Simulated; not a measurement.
# SiBr (SMILES [Si]Br) at UCCSDT(Q)/STO-3G

Aim: the electronic atomisation energy of SiBr at UCCSDT(Q)/STO-3G, from 3 runs. 

The results are computed with an electronic-structure code.

47 further runs of the same task are left out: 18 that didn't finish, 29 set aside as unsound or not needed.

### 1 Starting point

SiBr: 2 atoms, total charge 0, spin state doublet. As SMILES, `[Si]Br`. The shape is that of a GFN2-xTB optimisation.

Bond lengths: Si1–Br2 2.343 Å.

### 2 A single-point energy at UCCSDT(Q)/STO-3G

File molecule.yaml:

```yaml
crystal:
  periodic: [false, false, false]
  atoms:
    - {symbol: Si, position_ang: [0.000000, 0.000000, 0.000000]}
    - {symbol: Br, position_ang: [0.000000, 0.000000, 2.342620]}
basis:
  gaussian: {orbitals: STO-3G}
total_charge: 0
magnetization: {spin_polarized: true, initial_magnetization: 1}
correlation: {method: ccsdt_q, frozen_orbitals: {Br: 9, Si: 5}}
accuracy: high
scf: {omitted_lower_state_checks: [cluster_reference, increment]}
```

Launch:

```console
$ dft run molecule.yaml --threads 1 --pin off --max-ram 2610MiB --events-out events.jsonl --progress --plain --runs-dir runs
```

Standard output:

```text
Warning: RAYON_NUM_THREADS=1 ignored (pool sized by the plan → 1); use --threads N
Functional definition: HF
  name "HF"
  exchange = exact_x
  correlation = 0
these checks for a lower state are left out or cut short: cluster_reference, increment
366 factors; integrals over basis functions are off by at most 5.9e-9 eV
mean field evaluation 1: about -77013.7977 eV, gradient 6.7e0 eV
mean field evaluation 2: about -77013.8324 eV, gradient 6.7e0 eV
mean field evaluation 4: about -77014.5867 eV, gradient 3.9e-1 eV
mean field evaluation 8: about -77014.5900 eV, gradient 4.4e-6 eV
mean field evaluation 16: about -77014.5900 eV, gradient 2.0e-3 eV
mean field -77014.58998126 eV, -2830.2339794473 hartree, gradient 6.4e-8 eV, S^2 0.753151; 2 other end points of the search recorded, 0 dependent functions left out
14 core orbitals not correlated: weight in the atoms' cores, before any rotation towards them, 1.000 or more for the frozen orbitals, at most 0.000 for the correlated occupied ones
reference -77014.58998126 eV, -2830.2339794473 hartree; 11, 10 occupied and 2, 3 virtual orbitals, 366 factors
second order -0.61595452 eV of doubles, -0.00000000 eV of singles
cycle   1  -0.76599353 eV  change   -1.5e-1 eV  update   6.4e-2
cycle   2  -0.87445727 eV  change   -1.1e-1 eV  update   3.0e-2
cycle   3  -0.93764132 eV  change   -6.3e-2 eV  update   2.0e-2
cycle   4  -0.94120346 eV  change   -3.6e-3 eV  update   4.9e-3
cycle   5  -0.94233694 eV  change   -1.1e-3 eV  update   3.2e-3
cycle   6  -0.94265557 eV  change   -3.2e-4 eV  update   1.3e-3
cycle   7  -0.94248348 eV  change    1.7e-4 eV  update   6.4e-4
cycle   8  -0.94252398 eV  change   -4.1e-5 eV  update   3.8e-4
cycle   9  -0.94275789 eV  change   -2.3e-4 eV  update   1.5e-4
cycle  10  -0.94273583 eV  change    2.2e-5 eV  update   6.2e-5
cycle  11  -0.94272303 eV  change    1.3e-5 eV  update   3.1e-5
cycle  12  -0.94272343 eV  change   -3.9e-7 eV  update   1.5e-5
cycle  13  -0.94272678 eV  change   -3.4e-6 eV  update   5.9e-6
cycle  14  -0.94272966 eV  change   -2.9e-6 eV  update   2.8e-6
cycle  15  -0.94273093 eV  change   -1.3e-6 eV  update   1.4e-6
cycle  16  -0.94273017 eV  change    7.6e-7 eV  update   6.5e-7
cycle  17  -0.94272999 eV  change    1.8e-7 eV  update   2.0e-7
cycle  18  -0.94272998 eV  change    1.2e-8 eV  update   9.9e-8
cycle  19  -0.94273003 eV  change   -5.2e-8 eV  update   6.3e-8
cycle  20  -0.94273004 eV  change   -9.1e-9 eV  update   3.2e-8
cycle  21  -0.94273003 eV  change    1.5e-8 eV  update   2.1e-8
cycle  22  -0.94272986 eV  change    1.6e-7 eV  update   1.2e-7
cycle  23  -0.94272982 eV  change    4.2e-8 eV  update   4.9e-8
cycle  24  -0.94272981 eV  change    8.3e-9 eV  update   1.3e-8
cycle  25  -0.94272982 eV  change   -2.3e-9 eV  update   5.0e-9
cycle  26  -0.94272982 eV  change   1.8e-13 eV  update   2.6e-9
perturbative correction -0.00293554 eV, -0.0001078789 hartree
Total energy: -77015.53564661 eV, -2830.2687320080 hartree
Checks for a lower state left out: cluster_reference, increment
```

Run time: 4.2 s. Hardware: 1 thread of Arm Neoverse V1, shared host; peak memory 0.2 GiB.

### 3 The Br atom, same level

File run.yaml:

```yaml
crystal:
  periodic: [false, false, false]
  atoms:
    - {symbol: Br, position_ang: [0.000000, 0.000000, 0.000000]}
basis:
  gaussian:
    orbitals: STO-3G
magnetization:
  spin_polarized: true
  initial_magnetization: 1
correlation:
  method: ccsdt_q
  frozen_orbitals: {Br: 9}
accuracy: high
scf:
  omitted_lower_state_checks: [cluster_reference, increment]
```

Run the same way, it converges to -2544.63678 Eh (log not shown).

### 4 The Si atom at the same level

File job.yaml:

```yaml
crystal:
  periodic: [false, false, false]
  atoms:
    - {symbol: Si, position_ang: [0.000000, 0.000000, 0.000000]}
basis:
  gaussian: {orbitals: STO-3G}
accuracy: high
magnetization: {spin_polarized: true, initial_magnetization: 2}
scf: {omitted_lower_state_checks: [cluster_reference, increment]}
correlation: {method: ccsdt_q, frozen_orbitals: {Si: 5}}
```

Run the same way, it converges to -285.47963 Eh (log not shown).

### 5 Results

At UCCSDT(Q)/STO-3G, 14 core orbitals frozen:

| quantity | value |
| --- | --- |
| molecule: total energy | -2830.26873 Eh |
| molecule: correlation energy (14 core orbitals frozen) | -34.8 mEh |
| molecule: ⟨S²⟩ of the reference determinant | 0.753 |
| molecule: T1 diagnostic | 0.011 |
| Br atom: total energy | -2544.63678 Eh |
| Br atom: correlation energy (9 core orbitals frozen) | 0.0 mEh |
| Br atom: ⟨S²⟩ of the reference determinant | 0.750 |
| Br atom: T1 diagnostic | 0.000 |
| Si atom: total energy | -285.47963 Eh |
| Si atom: correlation energy (5 core orbitals frozen) | -13.4 mEh |
| Si atom: ⟨S²⟩ of the reference determinant | 2.000 |
| Si atom: T1 diagnostic | 0.000 |
| electronic atomisation energy | 4.145 eV |

**Reading.** Taking the molecule apart into free atoms costs 4.14 eV (400 kJ/mol), before zero-point energy and without spin-orbit coupling. In a minimal basis such a difference can be off by several eV, whatever the method.
